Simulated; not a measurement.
# Ga4N4O: the cost of one run

Program: an electronic-structure code. Level of theory: DFT PBE, scalar-relativistic, plane waves, PAW. These are calculated values, not measurements.

The COD entry's cell or inner coordinates are ideal or old and differ from later refinements, so a difference from it is no clean test against experiment.

4 further runs of the same task are left out: 2 that didn't finish, 2 set aside as unsound or not needed.

## 1. The structure to begin with

It takes space group P6_3mc (No. 186, hexagonal). Conventional cell: a = 3.180 Å, b = 3.180 Å, c = 5.166 Å, α = 90.00°, β = 90.00°, γ = 120.00°. Ga (site symmetry 3m) is surrounded by 4 N at 1.94 to 1.95 Å. Around N (site symmetry 3m) lie 4 Ga at 1.94 to 1.95 Å.

Coordinates:

```
Ga N
1.0
     3.18000    0.00000    0.00000
    -1.59000    2.75396    0.00000
     0.00000    0.00000    5.16600
Ga N
2 2
Direct
  0.33333 0.66667 0.00000
  0.66667 0.33333 0.50000
  0.33333 0.66667 0.37500
  0.66667 0.33333 0.87500
```

Source of the structure: the Crystallography Open Database.

## 6. The grid

Atoms count from 1 in the order of the input.

O is moved over the surface cell; relaxed at each place: the height of the adsorbate's atoms; substrate rigid; the origin of the map has the adsorbate above Ga8.

- position of O9 along the first surface vector, from above Ga8: 6 values from 0.000 to 0.833, periodic
- position of O9 along the second surface vector, from above Ga8: 6 values from 0.000 to 0.833, periodic

Relaxed at each point: the height of the adsorbate's atoms; substrate rigid. Points are written as (first, second).

The two vectors of the plane (Å): (3.219, 0.000, 0.000); (-1.609, 2.787, 0.000).

(The set-up runs are not shown.)

## 7. Grid point (0/6, 0/6) of the map's two axes

The input, input.yaml:

```yaml
crystal:
  lattice:
    - [3.2186527295, 0.0, 0.0]
    - [-1.6093263648, 2.7874350297, 0.0]
    - [0.0, 0.0, 24.0281843518]
  atoms:
    - { symbol: "N", position: [0.3333333333, 0.6666666667, 0.1664711716] }
    - { symbol: Ga, position: [0.6666666667, 0.3333333333, 0.1933710436] }
    - { symbol: "N", position: [0.6666666667, 0.3333333333, 0.2755823724] }
    - { symbol: Ga, position: [0.3333333333, 0.6666666667, 0.3024822443] }
    - { symbol: "N", position: [0.3333333333, 0.6666666667, 0.3877397629] }
    - { symbol: Ga, position: [0.6666666667, 0.3333333333, 0.4109598618] }
    - { symbol: "N", position: [0.6666666667, 0.3333333333, 0.497742684] }
    - { symbol: Ga, position: [0.3333333333, 0.6666666667, 0.5213953817] }
    - { symbol: O, position: [0.3333333333, 0.6666666667, 0.5996368323], spin: 2.0 }
basis:
  ecutwfc: 420
kpoints:
  mp_grid: { grid: [9, 9, 1] }
hamiltonian:
  xc: pbe
  pseudopotentials: { kind: paw, paw: { folder: soft_1 } }
scf:
  occupations: { method: gaussian, width: 0.05 }
output:
  forces: true
  eigenvalues: true
  populations: true
magnetization:
  spin_polarized: true
relax:
  adjacent_minimum: "off"
  f_tol: 0.025
  max_steps: 16
  constraints: [{ sites: [0, 1, 2, 3, 4, 5, 6, 7] }, { sites: [8], fix: xy }]
efield:
  axis: 3
  dipole_correction: true
  ramp_width: 0.04
```

The run is started by

```sh
dft run input.yaml --threads 2 --pin off --max-ram 6144MiB --backend cpu --events-out ev --progress --plain --runs-dir out
```

What time and memory should one allow on 2 threads of Intel Xeon at 2.50GHz (Skylake/Cascade Lake), shared host?

About 1.8 min, with a peak of 0.61 GiB.
